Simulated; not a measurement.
# Rb3YN2: from a guess to a relaxed structure, part 2 of 4

The task: take a trial cell of Rb3YN2 to zero force and stress.

DFT PBE, scalar-relativistic, plane waves, PAW. Earlier steps stand in the parts before.

## Step 5: Changing settings: xc r2scan, occupations.method tetrahedron_uncorrected, accuracy low, ecutwfc left out, width left out

File input.yaml:

```yaml
crystal:
  lattice:
    - [7.6666319117, -3.1e-09, 0.0]
    - [-3.8333159531, 6.6394979985, 0.0]
    - [0.0, 0.0, 3.8290041093]
  atoms:
    - { symbol: Rb, position: [0.5, 0.0, 0.5] }
    - { symbol: Rb, position: [0.5, 0.5, 0.5] }
    - { symbol: Rb, position: [0.0, 0.5, 0.5] }
    - { symbol: "Y", position: [0.0, 0.0, 0.0], spin: -0.41 }
    - { symbol: "N", position: [0.3333333333, 0.6666666667, 0.0], spin: 1.35 }
    - { symbol: "N", position: [0.6666666667, 0.3333333333, 0.0], spin: 1.35 }
kpoints:
  mp_grid: { grid: [6, 6, 10] }
hamiltonian:
  xc: r2scan
scf:
  occupations: { method: tetrahedron_uncorrected }
output:
  forces: true
  eigenvalues: true
  stress: true
magnetization:
  spin_polarized: true
accuracy: low
```

Command:

```bash
$ dft run input.yaml --threads 1 --pin off --max-ram 2048MiB --backend cpu --events-out ev --progress --plain --runs-dir out
```

Log:

```text
settings of this run that can trade accuracy for cost: accuracy: low. Do not mix this run's numbers with those of runs without the same settings; the input reference describes each key
Warning: RAYON_NUM_THREADS=1 ignored (pool sized by the plan → 1); use --threads N
Engine: dft, aarch64-unknown-linux-gnu
Pseudopotentials: kind: paw
Pseudopotential: Rb, paw, valence charge 9, recommended cutoff 500 eV (meta_gga), Rb.paw
Pseudopotential: Y, paw, valence charge 11, recommended cutoff 500 eV (meta_gga), Y.paw
Pseudopotential: N, paw, valence charge 5, recommended cutoff 500 eV (meta_gga), N.paw
Functional definition: r2SCAN
  parameter k0 = 0.174
  parameter k1 = 0.065
  parameter a1 = 4.9479
  exchange = r2scan_x(k0 = k0, k1 = k1, a1 = a1)
  correlation = r2scan_c
Crystal: 6 atoms, lattice volume = 194.906 Å³
Basis set: ecut = 500 eV, 4909 PW (Γ), exchange–correlation on 180×180×90 points (27 copies of the dense FFT grid, shifted against one another)
Bands: 32, of which v1, the nominal top of the filled ones, is band 24 counted from 1 (23 counted from 0)
Symmetry: 24 space group operations
Space group: P6/mmm (ITA 191), of the structure as read, at distance tolerance 5.8e-5 Å
Magnetic group: BNS 191.233 (UNI 1463), of the structure as read, at distance tolerance 5.8e-5 Å
k-points: 42 of 360
Non-local potential: Rb, projectors of the file, l = 0: 3, l = 1: 2, l = 2: 2
Non-local potential: Y, projectors of the file, l = 0: 3, l = 1: 2, l = 2: 2, l = 3: 1
Non-local potential: N, projectors of the file, l = 0: 2, l = 1: 2, l = 2: 1
PAW form: soft (Blöchl's): semilocal exchange-correlation on the pseudo side does not see the compensation charge
PAW frozen core: Rb, regenerated for the run's functional (the file was generated under x = pbe(κ = 0.804, μ = 0.2195149727645171), c = pbe(β = 0.06672455060314922))
PAW frozen core: Y, regenerated for the run's functional (the file was generated under x = pbe(κ = 0.804, μ = 0.2195149727645171), c = pbe(β = 0.06672455060314922))
PAW frozen core: N, regenerated for the run's functional (the file was generated under x = pbe(κ = 0.804, μ = 0.2195149727645171), c = pbe(β = 0.06672455060314922))
PAW one-centre angular grid: Rb, 302 points (default); XC on 160 Gauss nodes
PAW one-centre angular grid: Y, 590 points (default); XC on 160 Gauss nodes
PAW one-centre angular grid: N, 302 points (default); XC on 160 Gauss nodes
Initial density: superposition of atomic densities (chi_scale 0.1, normalization cell, long waves kept (reshape's long-wave potential 0.10 eV rms))
Starting moments: Σ|m| = 3.11 μB on 3 of 6 sites
Initial wavefunctions: pseudopotential atomic-orbital guess
Functional: x = r2scan, c = r2scan; τ floored in thin density (d = 2e-4 eV/Å³)
SCF iter   1: F=—  HF=-14457.063998 eV  |F-HF|=—  |Δ(HF+E_count)|=         —  Δρ=3.51e-2 (↑1.89e-2 ↓3.51e-2)  dr2=9.27e0  dr2_τ=1.40e-1  dr2_m=2.50e-1  M=3.108 μB ∫|m|=4.702 μB  β_m=1.00  ethr=3.10e-3  ⟨swp⟩=8.5  Hψ=12369  notcnv=0
preconditioner: auto → Kerker (q_TF=auto, 2.160 Å⁻¹)  [metal: no gap  n_scr=32 (ndim 8)  ℏωp=15.5 eV  f_vac=0.000]
spin=Collinear: Kerker preconditioning applied to the charge; magnetization (m = ρ↑ − ρ↓) channel mixes plain (no charge-response kernel on spin).
SCF iter   2: F=—  HF=-14456.321008 eV  |F-HF|=—  |Δ(HF+E_count)|=   7.43e-1  Δρ=9.80e-3 (↑7.69e-3 ↓9.80e-3)  dr2=6.04e-1  dr2_τ=4.40e-2  dr2_m=3.28e-2  M=2.167 μB ∫|m|=4.525 μB  β_m=0.30  ethr=3.10e-3  ⟨swp⟩=2.8  Hψ=5075  notcnv=0  defer=151  κ⁻¹=1.0e0(r=1)
SCF iter   3: F=—  HF=-14456.457263 eV  |F-HF|=—  |Δ(HF+E_count)|=   1.36e-1  Δρ=1.01e-2 (↑5.51e-3 ↓1.01e-2)  dr2=6.45e-1  dr2_τ=2.73e-3  dr2_m=4.40e-2  M=1.986 μB ∫|m|=4.338 μB  β_m=0.30  ethr=1.26e-3  ⟨swp⟩=2.0  Hψ=3409  notcnv=0  defer=164  κ⁻¹=1.1e-3(r=2)
SCF iter   4: F=—  HF=-14456.768712 eV  |F-HF|=—  |Δ(HF+E_count)|=   3.11e-1  Δρ=2.04e-2 (↑8.34e-3 ↓2.04e-2)  dr2=4.31e0  dr2_τ=5.30e-2  dr2_m=1.11e-1  M=2.455 μB ∫|m|=5.591 μB  β_m=1.00  ethr=1.26e-3  ⟨swp⟩=3.0  Hψ=4974  notcnv=0  defer=165  κ⁻¹=3.7e-4(r=3)
SCF iter   5: F=—  HF=-14456.590238 eV  |F-HF|=—  |Δ(HF+E_count)|=   1.78e-1  Δρ=5.52e-3 (↑5.52e-3 ↓5.33e-3)  dr2=7.89e-1  dr2_τ=8.85e-3  dr2_m=1.24e-2  M=1.982 μB ∫|m|=5.580 μB  β_m=0.30  ethr=1.26e-3  ⟨swp⟩=2.5  Hψ=4678  notcnv=0  defer=166  κ⁻¹=1.6e-4(r=4)
SCF iter   6: F=—  HF=-14456.653492 eV  |F-HF|=—  |Δ(HF+E_count)|=   6.33e-2  Δρ=5.31e-3 (↑4.98e-3 ↓5.31e-3)  dr2=7.65e-1  dr2_τ=3.01e-4  dr2_m=8.88e-3  M=1.930 μB ∫|m|=5.623 μB  β_m=1.20  ethr=1.26e-3  ⟨swp⟩=2.0  Hψ=3088  notcnv=0  defer=183
Mixer restart at iter 6: flushing history
spin-set hold released at iteration 6 (site moments contracting): the magnetisation degrees of freedom join the quasi-Newton model from the next iteration; the mixer history was flushed
SCF iter   7: F=—  HF=-14456.711558 eV  |F-HF|=—  |Δ(HF+E_count)|=   5.81e-2  Δρ=8.26e-3 (↑2.65e-3 ↓8.26e-3)  dr2=1.74e-1  dr2_τ=1.16e-2  dr2_m=3.63e-2  M=1.522 μB ∫|m|=5.188 μB  β_m=1.20  ethr=1.26e-3  ⟨swp⟩=2.0  Hψ=3194  notcnv=0  defer=183  κ⁻¹=1.0e0(r=1)
SCF iter   8: F=—  HF=-14456.780011 eV  |F-HF|=—  |Δ(HF+E_count)|=   6.85e-2  Δρ=8.09e-3 (↑1.97e-3 ↓8.09e-3)  dr2=3.75e-1  dr2_τ=5.04e-3  dr2_m=2.05e-2  M=1.489 μB ∫|m|=4.922 μB  β_m=1.20  ethr=3.63e-4  ⟨swp⟩=2.0  Hψ=4111  notcnv=0  defer=181  κ⁻¹=1.2e-2(r=2)
SCF iter   9: F=—  HF=-14456.775422 eV  |F-HF|=—  |Δ(HF+E_count)|=   4.59e-3  Δρ=3.56e-3 (↑1.81e-3 ↓3.56e-3)  dr2=7.02e-2  dr2_τ=6.66e-4  dr2_m=3.71e-3  M=1.528 μB ∫|m|=5.027 μB  β_m=1.20  ethr=3.63e-4  ⟨swp⟩=2.4  Hψ=3872  notcnv=0  defer=180  κ⁻¹=1.2e-3(r=3)
SCF iter  10: F=—  HF=-14456.793438 eV  |F-HF|=—  |Δ(HF+E_count)|=   1.80e-2  Δρ=1.47e-3 (↑1.45e-3 ↓1.47e-3)  dr2=2.11e-2  dr2_τ=8.13e-5  dr2_m=1.34e-4  M=1.458 μB ∫|m|=5.152 μB  β_m=1.20  ethr=1.46e-4  ⟨swp⟩=2.3  Hψ=3831  notcnv=0  defer=191  κ⁻¹=1.2e-3(r=4)
SCF iter  11: F=—  HF=-14456.801880 eV  |F-HF|=—  |Δ(HF+E_count)|=   8.44e-3  Δρ=1.02e-3 (↑1.02e-3 ↓8.48e-4)  dr2=8.13e-3  dr2_τ=7.10e-5  dr2_m=3.79e-4  M=1.380 μB ∫|m|=5.217 μB  β_m=1.20  ethr=4.40e-5  ⟨swp⟩=3.1  Hψ=5623  notcnv=0  defer=193  κ⁻¹=6.5e-4(r=5)
SCF iter  12: F=—  HF=-14456.804248 eV  |F-HF|=—  |Δ(HF+E_count)|=   2.37e-3  Δρ=7.49e-4 (↑7.49e-4 ↓6.72e-4)  dr2=3.09e-3  dr2_τ=2.91e-5  dr2_m=2.03e-4  M=1.380 μB ∫|m|=5.134 μB  β_m=1.20  ethr=1.69e-5  ⟨swp⟩=2.4  Hψ=4853  notcnv=0  defer=191  κ⁻¹=1.6e-4(r=6)
SCF iter  13: F=—  HF=-14456.807727 eV  |F-HF|=—  |Δ(HF+E_count)|=   3.48e-3  Δρ=8.73e-4 (↑4.05e-4 ↓8.73e-4)  dr2=6.91e-3  dr2_τ=5.57e-5  dr2_m=3.90e-4  M=1.438 μB ∫|m|=5.058 μB  β_m=1.20  ethr=6.43e-6  ⟨swp⟩=3.3  Hψ=5515  notcnv=0  defer=191  κ⁻¹=7.3e-5(r=7)
SCF iter  14: F=—  HF=-14456.808625 eV  |F-HF|=—  |Δ(HF+E_count)|=   8.99e-4  Δρ=1.62e-4 (↑1.62e-4 ↓1.61e-4)  dr2=2.23e-4  dr2_τ=1.30e-6  dr2_m=1.32e-5  M=1.426 μB ∫|m|=5.107 μB  β_m=1.20  ethr=6.43e-6  ⟨swp⟩=3.0  Hψ=5129  notcnv=0  defer=188  κ⁻¹=5.7e-5(r=8)
SCF iter  15: F=—  HF=-14456.808867 eV  |F-HF|=—  |Δ(HF+E_count)|=   2.41e-4  Δρ=1.26e-4 (↑7.28e-5 ↓1.26e-4)  dr2=1.12e-4  dr2_τ=6.89e-7  dr2_m=4.36e-6  M=1.423 μB ∫|m|=5.116 μB  β_m=1.20  ethr=4.65e-7  ⟨swp⟩=3.0  Hψ=5470  notcnv=0  defer=188  κ⁻¹=4.7e-5(r=8)
SCF iter  16: F=—  HF=-14456.808932 eV  |F-HF|=—  |Δ(HF+E_count)|=   6.55e-5  Δρ=7.27e-5 (↑5.32e-5 ↓7.27e-5)  dr2=5.73e-5  dr2_τ=3.62e-7  dr2_m=1.30e-6  M=1.421 μB ∫|m|=5.116 μB  β_m=1.20  ethr=2.34e-7  ⟨swp⟩=2.9  Hψ=4730  notcnv=0  defer=188  κ⁻¹=1.6e-5(r=8)
SCF iter  17: F=—  HF=-14456.808734 eV  |F-HF|=—  |Δ(HF+E_count)|=   1.99e-4  Δρ=4.39e-5 (↑4.13e-5 ↓4.39e-5)  dr2=1.35e-5  dr2_τ=8.06e-8  dr2_m=1.61e-7  M=1.420 μB ∫|m|=5.115 μB  β_m=1.20  ethr=1.19e-7  ⟨swp⟩=2.6  Hψ=3610  notcnv=0  defer=188  κ⁻¹=2.0e-5(r=8)
SCF iter  18: F=—  HF=-14456.808742 eV  |F-HF|=—  |Δ(HF+E_count)|=   8.30e-6  Δρ=2.40e-5 (↑1.77e-5 ↓2.40e-5)  dr2=4.14e-6  dr2_τ=4.39e-8  dr2_m=1.02e-7  M=1.420 μB ∫|m|=5.113 μB  β_m=1.20  ethr=2.82e-8  ⟨swp⟩=2.6  Hψ=3669  notcnv=0  defer=188  κ⁻¹=2.4e-5(r=8)
SCF iter  19: F=—  HF=-14456.808743 eV  |F-HF|=—  |Δ(HF+E_count)|=   1.67e-6  Δρ=1.25e-5 (↑8.71e-6 ↓1.25e-5)  dr2=1.24e-6  dr2_τ=1.61e-8  dr2_m=7.77e-8  M=1.420 μB ∫|m|=5.113 μB  β_m=1.20  ethr=8.63e-9  ⟨swp⟩=2.8  Hψ=4372  notcnv=0  defer=188  κ⁻¹=1.4e-5(r=8)
SCF iter  20: F=—  HF=-14456.808744 eV  |F-HF|=—  |Δ(HF+E_count)|=   4.63e-7  Δρ=7.57e-6 (↑7.35e-6 ↓7.57e-6)  dr2=4.03e-7  dr2_τ=5.54e-9  dr2_m=2.24e-8  M=1.420 μB ∫|m|=5.113 μB  β_m=1.20  ethr=2.59e-9  ⟨swp⟩=2.5  Hψ=3923  notcnv=0  defer=188  κ⁻¹=4.5e-6(r=8)
SCF iter  21: F=-14456.808744 eV  HF=-14456.808744 eV  |F-HF|=4.43e-8  |Δ(HF+E_count)|=   3.11e-7  Δρ=3.53e-6 (↑3.53e-6 ↓3.36e-6)  dr2=6.92e-8  dr2_τ=1.07e-9  dr2_m=5.75e-10  M=1.420 μB ∫|m|=5.114 μB  ethr=2.08e-10  ⟨swp⟩=7.2  Hψ=13427  notcnv=0
SCF 1 converged in 21 iterations: F = -14456.808744 eV  dr2 = 6.92e-8
this state was not tested for a lower state beside it, because the mixer in use, unlike msr1, does not test its closes by its own steps (another_mixer; see scf.mixing.algorithm and scf.lower_state_search)
SCF converged after 21 iterations
Magnetization: 1.4200 μB (24.7100 up, 23.2900 down)
Absolute magnetization: 5.1097 μB (∫|ρ↑−ρ↓|, with the PAW one-centre terms)
Spin contamination: 1.4995 ħ² per cell (⟨S²⟩ above its minimum at these occupations)
Per-site moments (μB) at R_I (Å): [(0.004033772407381849, 1.2071121531342688), (0.004033772407382358, 1.2071121531342688), (0.004033772407382544, 1.2071121531342686), (-0.855133492417538, 1.57946419508625), (1.507149141223397, 1.2071121531342688), (1.507149141223397, 1.2071121531342686)]
Free energy (F): -14456.808744 eV
Harris-Foulkes:  -14456.808744 eV  (|F-HF|=4.43e-8)
Internal energy: -14456.808498 eV  (E = F + TS)
E sigma→0 (E₀):  -14456.808744 eV
Entropy (-TS):   -0.000246 eV (-0.041 meV/atom)
Fermi energy:    5.069004 eV
--- Per-component energies (eV) ---
  E_band       = -440.489570
  E_kinetic    = 1130.616500
  E_local      = -2830.981004  (includes V_loc(G=0)·N_el)
  E_nonlocal   = 660.346271
  E_hartree    = 794.079032
  E_xc         = -655.416436
  E_vxc        = -836.519214  (∫ρ·V_xc dr)
  E_paw        = -11002.075212  (= ΣΔE_a)
  E_vpaw       = -199.311369  (= ΣTr[D̂ρ^β])
  E_aug_tail   = 0.000036  (compensation charges beyond the density's cutoff)
  E_vtau       = 47.206191  (kinetic-family band-sum trace: ∫τ·v_τ [+ j·A + Jᵃ·Aᵃ] dr)
  E_ewald      = -2552.723821
  E_core_change = -0.653865  (= ΣΔE_core)
  E_smearing   = -0.000246  (= −TS)
  E_closure    = -0.000000  (closes the sum)
  Σ components = -14456.808744   (vs F -14456.808744, Δ=0.00e0)
--- Forces (eV/Å), atoms counted from 1 ---
  atom   1  Rb     0.00000000     0.00000000     0.00000000
  atom   2  Rb     0.00000000     0.00000000     0.00000000
  atom   3  Rb     0.00000000    -0.00000000     0.00000000
  atom   4  Y      0.00000000    -0.00000000     0.00000000
  atom   5  N     -0.00000000    -0.00000000    -0.00000000
  atom   6  N      0.00000000     0.00000000     0.00000000
  max |Σ_I F_I| component: 4.63e-18 eV/Å
--- Stress (GPa, compression-positive) ---
       -0.258964       0.000000      -0.000000
        0.000000      -0.258964      -0.000000
       -0.000000      -0.000000      -0.231314
  P = ⅓ Tr σ = -0.2497 GPa (-2.497 kbar)
--- Band table (eV; the first three rows and the last of 84) ---
  k-point 0 ↑: bands = ["-40.6141", "-22.8455", "-22.7674", "-22.7674", "-19.9226", "-19.9226", "-19.5252", "-9.7059", "-9.1623", "-6.7450", "-6.7450", "-6.3273", "-6.1151", "-6.1151", "-6.1100", "-5.9591", "-5.9591", "-5.9525", "2.2431", "2.7296", "2.7971", "2.7971", "2.9477", "3.5707", "3.5707", "5.7232", "6.4034", "6.4034", "7.6708", "7.6708", "7.9323", "7.9323"]
  k-point 1 ↑: bands = ["-40.6132", "-22.8405", "-22.7632", "-22.7632", "-19.9212", "-19.9212", "-19.5410", "-9.6626", "-9.1955", "-6.7344", "-6.7344", "-6.3214", "-6.1064", "-6.1064", "-6.1010", "-6.0340", "-6.0239", "-6.0239", "2.2785", "2.5837", "2.8773", "2.8773", "3.1265", "3.5122", "3.5122", "5.8375", "6.4503", "6.4503", "7.2412", "7.2412", "8.2556", "8.2556"]
  k-point 2 ↑: bands = ["-40.6107", "-22.8273", "-22.7521", "-22.7521", "-19.9177", "-19.9177", "-19.5821", "-9.5407", "-9.2823", "-6.7066", "-6.7066", "-6.3061", "-6.2538", "-6.1880", "-6.1880", "-6.0832", "-6.0832", "-6.0743", "2.2516", "2.3704", "3.0823", "3.0823", "3.3611", "3.3611", "3.6088", "6.1427", "6.5832", "6.5832", "6.7161", "6.7161", "8.4661", "8.4661"]
  k-point 41 ↓: bands = ["-41.0255", "-22.7515", "-22.7515", "-22.7175", "-20.4295", "-20.4295", "-20.2825", "-7.2326", "-7.2326", "-6.5819", "-6.5670", "-6.5353", "-6.5353", "-6.3487", "-6.3487", "-6.0845", "-5.2608", "-5.2608", "4.0660", "4.3943", "4.3943", "4.7718", "4.7718", "4.8502", "5.5466", "5.8772", "5.8772", "6.0896", "6.0896", "6.2991", "8.3681", "8.3681"]
settings of this run that can trade accuracy for cost: accuracy: low. Do not mix this run's numbers with those of runs without the same settings; the input reference describes each key
```

Wall time 2.1 min (1 thread of Arm Neoverse V1, shared host); peak memory 0.96 GiB.

```
    run     ending   energy change  pressure (GPa)  gap (eV)  abs. moment (μB)  force (eV/Å)  cycles     time
 step 4  converged               -             0.0      0.00              4.82          0.00       -  5.6 min
variant  converged  not comparable            -0.2      0.00              5.11          0.00      21  2.1 min
```

Total energies don't compare across a change of functional; the absolute moment goes from 4.82 to 5.11 μB. The smearing, accuracy level and cutoff changed too.

(Continued in part 3 of 4.)
